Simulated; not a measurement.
**F2GeHSe: rigid scan of one bond length**

Aim: a rigid scan of one bond length, for F2GeHSe, run from a script.

All numbers are computed with an electronic-structure code through its Python package. Level of theory: r2SCAN0/def2-SVP.

## Step 1: The structure

Bond lengths: F1–Ge2 1.754 Å, Ge2–F3 1.739 Å, Ge2–Se4 2.314 Å, Se4–H5 1.479 Å. Angles: F1–Ge2–F3 108.5°, F1–Ge2–Se4 111.1°, F3–Ge2–Se4 107.5°, Ge2–Se4–H5 94.0°.

The script holds or builds the structure itself.

## Step 2: The code

Input file scan_f2gehse.py:

```python
"""Potential curve of F2GeHSe along one bond."""

import warnings

import dft as az
import numpy as np

GEOMETRY = """
F     0.59650    0.37910    1.81840
Ge    0.00220   -0.74310    0.60820
F     1.35350   -1.32200   -0.32020
Se   -1.44980    0.30500   -0.85710
H    -0.45250    1.30730   -1.29070
"""

warnings.simplefilter("ignore", az.DeckWarning)

molecule = az.Crystal.molecule()
for line in GEOMETRY.strip().splitlines():
    symbol, *xyz = line.split()
    molecule = molecule.atom(symbol, [float(v) for v in xyz])

symbols = [site.symbol for site in molecule.cartesian_sites]
start = np.array([site.position_ang for site in molecule.cartesian_sites])
axis = (start[4] - start[3]) / np.linalg.norm(start[4] - start[3])
moving = [4]
lengths, energies = [1.301, 1.361, 1.42, 1.479, 1.538, 1.597, 1.656, 1.745], []
for length in lengths:
    xyz = start.copy()
    xyz[moving] += (length - np.linalg.norm(start[4] - start[3])) * axis
    point = az.Crystal.molecule()
    for symbol, place in zip(symbols, xyz):
        point = point.atom(symbol, place.tolist())
    calc = point.calculation()
    calc = calc.basis(gaussian="def2-SVP").functional("r2scan0")
    calc = calc.spin("collinear", total=1)
    rep = calc.run().report
    energies.append(rep["free_energy_ev"])
    print(f"r = {length:6.3f} A  E = {energies[-1]:.5f} eV  <S^2> = {abs(rep['mean_field']['state']['spin_squared']):.3f}")

# quartic fit about the minimum
fit = np.polynomial.Polynomial.fit(lengths, np.array(energies) - min(energies), 4).convert()
roots = [r.real for r in fit.deriv().roots() if abs(r.imag) < 1e-9 and fit.deriv(2)(r.real) > 0]
r_e = min(roots, key=lambda r: abs(r - lengths[int(np.argmin(energies))]))
print(f"minimum of the fit at {r_e:.4f} A, force constant {fit.deriv(2)(r_e):.2f} eV/A^2")
```

## Step 3: What the engine is handed

The engine receives this input (first run):

```yaml
crystal:
  periodic: [false, false, false]
  atoms:
    - { symbol: F, position_ang: [0.5965, 0.3791, 1.8184] }
    - { symbol: Ge, position_ang: [0.0022, -0.7431, 0.6082] }
    - { symbol: F, position_ang: [1.3535, -1.322, -0.3202] }
    - { symbol: Se, position_ang: [-1.4498, 0.305, -0.8571] }
    - { symbol: H, position_ang: [-0.5724826290858547, 1.1867158336180164, -1.2385346856797086] }
basis:
  gaussian:
    orbitals: def2-SVP
hamiltonian:
  xc: r2scan0
magnetization:
  spin_polarized: true
  initial_magnetization: 1.0
```

## Step 4: Running it

Started as:

```console
> python scan_f2gehse.py
```

Output:

```text
r =  1.301 A  E = -127295.58117 eV  <S^2> = 0.754
r =  1.361 A  E = -127295.83906 eV  <S^2> = 0.754
r =  1.420 A  E = -127295.96188 eV  <S^2> = 0.754
r =  1.479 A  E = -127295.98640 eV  <S^2> = 0.754
r =  1.538 A  E = -127295.93685 eV  <S^2> = 0.754
r =  1.597 A  E = -127295.83212 eV  <S^2> = 0.754
r =  1.656 A  E = -127295.68693 eV  <S^2> = 0.754
r =  1.745 A  E = -127295.41611 eV  <S^2> = 0.755
minimum of the fit at 1.4663 A, force constant 22.71 eV/A^2
```

It took 1.9 min on 1 thread of AMD EPYC 7R43 (Zen 3), shared host; peak memory 0.44 GiB.

## Step 5: What changed from run to run

The engine's inputs for some of the other runs:

Run 2, against run 1:

```diff
@@ -8 +8 @@
-    - { symbol: H, position_ang: [-0.5724826290858547, 1.1867158336180164, -1.2385346856797086] }
+    - { symbol: H, position_ang: [-0.5320221815417742, 1.2273791310946351, -1.2561258318294262] }
```

Run 3, against run 1:

```diff
@@ -8 +8 @@
-    - { symbol: H, position_ang: [-0.5724826290858547, 1.1867158336180164, -1.2385346856797086] }
+    - { symbol: H, position_ang: [-0.49223607479009507, 1.2673647069466436, -1.2734237922099816] }
```

Run 8, against run 1:

```diff
@@ -8 +8 @@
-    - { symbol: H, position_ang: [-0.5724826290858547, 1.1867158336180164, -1.2385346856797086] }
+    - { symbol: H, position_ang: [-0.27307531725965895, 1.4876242349449953, -1.3687091671876184] }
```

## Step 6: The runs side by side

One row for each of the 8 runs:

| run | distance (Å) | energy from run 4 (eV) | <S²> | SCF cycles | CPU time (s) |
| --- | --- | --- | --- | --- | --- |
| 1 | 1.30 | 0.4052 | 0.75 | 21 | 17 |
| 2 | 1.36 | 0.1473 | 0.75 | 21 | 14 |
| 3 | 1.42 | 0.0245 | 0.75 | 21 | 13 |
| 4 | 1.48 | 0.0000 | 0.75 | 21 | 13 |
| 5 | 1.54 | 0.0495 | 0.75 | 21 | 14 |
| 6 | 1.60 | 0.1543 | 0.75 | 23 | 15 |
| 7 | 1.66 | 0.2995 | 0.75 | 23 | 15 |
| 8 | 1.75 | 0.5703 | 0.75 | 24 | 15 |

## Step 7: What came out

| quantity | value |
| --- | --- |
| bond length at the fit's minimum | 1.4663 Å |
| runs compared | 8 |
| range of energy | 0.570 eV |
| lowest point, distance (Å) | 1.48 |

The curve has its lowest point inside the range, at 1.48. The ends stand 0.405 and 0.57 eV above it. The distance scanned is the script's pair 3, 4. Caveats:
- The rest of the molecule is held rigid at a force-field or estimated start geometry, and the basis set is modest; single-reference methods fail as a bond breaks.
- The species is open-shell (spin multiplicity 2).
